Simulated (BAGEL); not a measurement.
**C2H3N2Si− (SMILES C=N[SiH-]C#N) at 3 levels**

Wanted: a comparison of 3 runs (B3LYP/6-31G*, PBE0/6-31G*, RI-MP2/6-31G*) of C2H3N2Si−. 

Program for the calculation: BAGEL 1.2.2.

**1. The system as given**

The species is C2H3N2Si− (8 atoms), meant as a singlet with charge -1. As SMILES, `C=N[SiH-]C#N`. The coordinates come from a GFN2-xTB relaxation. This is one conformer, not always the lowest.

Bond lengths: C1–N2 1.279 Å, N2–Si3 1.675 Å, Si3–C4 1.835 Å, C4–N5 1.165 Å, C1–H6 1.097 Å, C1–H7 1.092 Å, Si3–H8 1.476 Å. Angles: C1–N2–Si3 134.6°, N2–Si3–C4 121.4°, Si3–C4–N5 164.7°, N2–C1–H6 125.3°, N2–C1–H7 119.4°, N2–Si3–H8 105.3°, C4–Si3–H8 106.3°, H6–C1–H7 115.2°.

**2. A single-point energy at B3LYP/6-31G(d) (density fitting with qzvpp-jkfit, spherical functions) (run 1)**

Contents of dft.json:

```json
{ "bagel": [

{
  "title": "molecule",
  "basis": "6-31gs.json",
  "df_basis": "qzvpp-jkfit",
  "angstrom": true,
  "geometry": [
    { "atom": "C", "xyz": [      -0.865210,       0.802790,       1.228330 ] },
    { "atom": "N", "xyz": [      -0.632520,      -0.386970,       0.820540 ] },
    { "atom": "Si", "xyz": [       0.505330,      -1.080850,      -0.194820 ] },
    { "atom": "C", "xyz": [       1.211410,      -0.155410,      -1.613510 ] },
    { "atom": "N", "xyz": [       1.917180,       0.416080,      -2.343370 ] },
    { "atom": "H", "xyz": [      -0.487020,       1.719820,       0.759240 ] },
    { "atom": "H", "xyz": [      -1.493220,       0.955010,       2.108220 ] },
    { "atom": "H", "xyz": [      -0.155950,      -2.270460,      -0.764620 ] }
  ]
},

{
  "title": "ks",
  "xc_func": "b3lyp",
  "charge": -1
},

{
  "title": "print",
  "file": "orbitals.molden",
  "orbitals": true
}

]}
```

The basis set 6-31G* is read from a file made from the Basis Set Exchange's data (not shown).

On the command line:

```sh
$ BAGEL_NUM_THREADS=1 BAGEL dft.json > dft.out
```

Output:

```text
* using 1 threads per process

  ===============================================================
  ===============================================================

  *** Geometry ***

  { "atom" : "C", "xyz" : [     -1.635010,      1.517053,      2.321207 ] },
  { "atom" : "N", "xyz" : [     -1.195290,     -0.731267,      1.550596 ] },
  { "atom" : "Si", "xyz" : [      0.954935,     -2.042510,     -0.368156 ] },
[... 4 lines of this table left out ...]
  { "atom" : "H", "xyz" : [     -0.294703,     -4.290548,     -1.444922 ] },

  Number of auxiliary basis functions:      486

  Since a DF basis is specified, we compute 2- and 3-index integrals:
    o Being stored without compression. Storage requirement is 0.025 GB

  Number of basis functions:       80
  Number of electrons      :       43

    * METHOD: MOLECULE                             0.22

  *** Kohn-Sham DFT ***

    * Removing 13823 points whose weight is below 1.00e-10
    * Grid points: 105425

  === Nuclear Repulsion ===
   175.9317004659

       - DIIS with orbital gradients will be used.

  === KS iteration (b3lyp / 6-31gs.json) ===
      0       -441.77588559          0.14433271           0.33
      1       -433.86982100          0.15755464           0.33
      2       -423.98150495          0.16133552           0.33
[... 21 lines of this table left out ...]
     24       -476.99469444          0.00000001           0.32
    * SCF iteration converged.

    * Permanent dipole moment:
           (    0.861056,    -0.524510,    -0.480555) a.u.

    * METHOD: KS                                   8.53

    * METHOD: PRINT                                0.01

  ===============================================================
```

Run time: 9 s. Hardware: 1 thread of Arm Neoverse V2, shared host; peak memory 0.41 GiB.

**3. The energy at PBE0/6-31G(d) (density fitting with qzvpp-jkfit, spherical functions) (run 2)**

Contents of input.json:

```json
{ "bagel" : [

{
  "title" : "molecule",
  "basis" : "6-31gs.json",
  "df_basis" : "qzvpp-jkfit",
  "angstrom" : "true",
  "geometry" : [
    { "atom" : "C", "xyz" : [      -0.865210,       0.802790,       1.228330 ] },
    { "atom" : "N", "xyz" : [      -0.632520,      -0.386970,       0.820540 ] },
    { "atom" : "Si", "xyz" : [       0.505330,      -1.080850,      -0.194820 ] },
    { "atom" : "C", "xyz" : [       1.211410,      -0.155410,      -1.613510 ] },
    { "atom" : "N", "xyz" : [       1.917180,       0.416080,      -2.343370 ] },
    { "atom" : "H", "xyz" : [      -0.487020,       1.719820,       0.759240 ] },
    { "atom" : "H", "xyz" : [      -1.493220,       0.955010,       2.108220 ] },
    { "atom" : "H", "xyz" : [      -0.155950,      -2.270460,      -0.764620 ] }
  ]
},

{ "title" : "ks", "xc_func" : "pbe0", "charge" : -1 },

{ "title" : "print", "file" : "orbitals.molden", "orbitals" : "true" }

]}
```

The basis set 6-31G* is read from a file made from the Basis Set Exchange's data (not shown).

On the command line:

```sh
$ BAGEL_NUM_THREADS=1 BAGEL input.json > input.out
```

Output:

```text
* using 1 threads per process

  ===============================================================
  ===============================================================

  *** Geometry ***

  { "atom" : "C", "xyz" : [     -1.635010,      1.517053,      2.321207 ] },
  { "atom" : "N", "xyz" : [     -1.195290,     -0.731267,      1.550596 ] },
  { "atom" : "Si", "xyz" : [      0.954935,     -2.042510,     -0.368156 ] },
[... 4 lines of this table left out ...]
  { "atom" : "H", "xyz" : [     -0.294703,     -4.290548,     -1.444922 ] },

  Number of auxiliary basis functions:      486

  Since a DF basis is specified, we compute 2- and 3-index integrals:
    o Being stored without compression. Storage requirement is 0.025 GB

  Number of basis functions:       80
  Number of electrons      :       43

    * METHOD: MOLECULE                             0.22

  *** Kohn-Sham DFT ***

    * Removing 13823 points whose weight is below 1.00e-10
    * Grid points: 105425

  === Nuclear Repulsion ===
   175.9317004659

       - DIIS with orbital gradients will be used.

  === KS iteration (pbe0 / 6-31gs.json) ===
      0       -441.44730158          0.14398505           0.34
      1       -434.01906434          0.15528587           0.32
      2       -423.71364898          0.16137854           0.31
[... 23 lines of this table left out ...]
     26       -476.62986588          0.00000000           0.31
    * SCF iteration converged.

    * Permanent dipole moment:
           (    0.885244,    -0.557740,    -0.485688) a.u.

    * METHOD: KS                                   8.65

    * METHOD: PRINT                                0.01

  ===============================================================
```

Run time: 9.3 s. Hardware: 1 thread of Arm Neoverse V2, shared host; peak memory 0.41 GiB.

**4. The energy at RI-MP2/6-31G(d) (density fitting with qzvpp-jkfit, spherical functions) (run 3)**

Contents of input.json:

```json
{ "bagel" : [

{
  "title" : "molecule",
  "basis" : "6-31gs.json",
  "df_basis" : "qzvpp-jkfit",
  "angstrom" : true,
  "geometry" : [
    { "atom" : "C", "xyz" : [   -0.865210,    0.802790,    1.228330 ] },
    { "atom" : "N", "xyz" : [   -0.632520,   -0.386970,    0.820540 ] },
    { "atom" : "Si", "xyz" : [    0.505330,   -1.080850,   -0.194820 ] },
    { "atom" : "C", "xyz" : [    1.211410,   -0.155410,   -1.613510 ] },
    { "atom" : "N", "xyz" : [    1.917180,    0.416080,   -2.343370 ] },
    { "atom" : "H", "xyz" : [   -0.487020,    1.719820,    0.759240 ] },
    { "atom" : "H", "xyz" : [   -1.493220,    0.955010,    2.108220 ] },
    { "atom" : "H", "xyz" : [   -0.155950,   -2.270460,   -0.764620 ] }
  ]
},
{
  "title" : "hf",
  "charge" : -1
},
{
  "title" : "mp2",
  "charge" : -1,
  "ncore" : 9
}

]}
```

The basis set 6-31G* is read from a file made from the Basis Set Exchange's data (not shown).

On the command line:

```sh
$ BAGEL_NUM_THREADS=1 BAGEL input.json > input.out
```

Output:

```text
* using 1 threads per process

  ===============================================================
  ===============================================================

  *** Geometry ***

  { "atom" : "C", "xyz" : [     -1.635010,      1.517053,      2.321207 ] },
  { "atom" : "N", "xyz" : [     -1.195290,     -0.731267,      1.550596 ] },
  { "atom" : "Si", "xyz" : [      0.954935,     -2.042510,     -0.368156 ] },
[... 4 lines of this table left out ...]
  { "atom" : "H", "xyz" : [     -0.294703,     -4.290548,     -1.444922 ] },

[... 23 lines left out ...]
    * SCF iteration converged.
[... 1 line left out ...]
    * Permanent dipole moment:
[... 2 lines left out ...]
    * METHOD: HF                                   1.40

  *** RHF ***

  === Nuclear Repulsion ===
   175.9317004659

      * DIIS with orbital gradients will be used.

  === RHF iteration (6-31gs.json) ===
      0       -475.25487013          0.00000000           0.06
    * SCF iteration converged.

    * Permanent dipole moment:
           (    1.205439,    -0.872827,    -0.565877) a.u.

  === DF-MP2 calculation ===

    * freezing 9 orbitals
    * 3-index integral transformation done
    * assembly done

      MP2 correlation energy:   -0.6483433644      0.04

      MP2 total energy:       -475.9032134916

    * METHOD: MP2                                  0.18

  ===============================================================
```

It took 1.9 s on 1 thread of Arm Neoverse V2, shared host; peak memory 0.11 GiB.

**5. The series**

```csv
run,level,frozen core orbitals,energy (Eh),HOMO energy (eV),LUMO energy (eV),HOMO–LUMO gap (eV),wall time
1,"B3LYP/6-31G* (density fitting with qzvpp-jkfit, spherical functions)",–,-476.994694,0.46,4.20,3.74,9 s
2,"PBE0/6-31G* (density fitting with qzvpp-jkfit, spherical functions)",–,-476.629866,0.25,4.33,4.08,9.3 s
3,"RI-MP2/6-31G* (density fitting with qzvpp-jkfit, spherical functions)",9,-475.903213,–,–,–,1.9 s
```

**6. Results**

```
                                          quantity          value
                               run 3: total energy  -475.90321 Eh
run 3: correlation energy (9 core orbitals frozen)     -648.3 mEh
```

What this shows: Totals of different functionals can't be ranked against each other. In runs 1, 2 the HOMO lies above zero, so the outermost electron may be held by the basis alone. All runs together took 20 s, the longest 9.3 s.
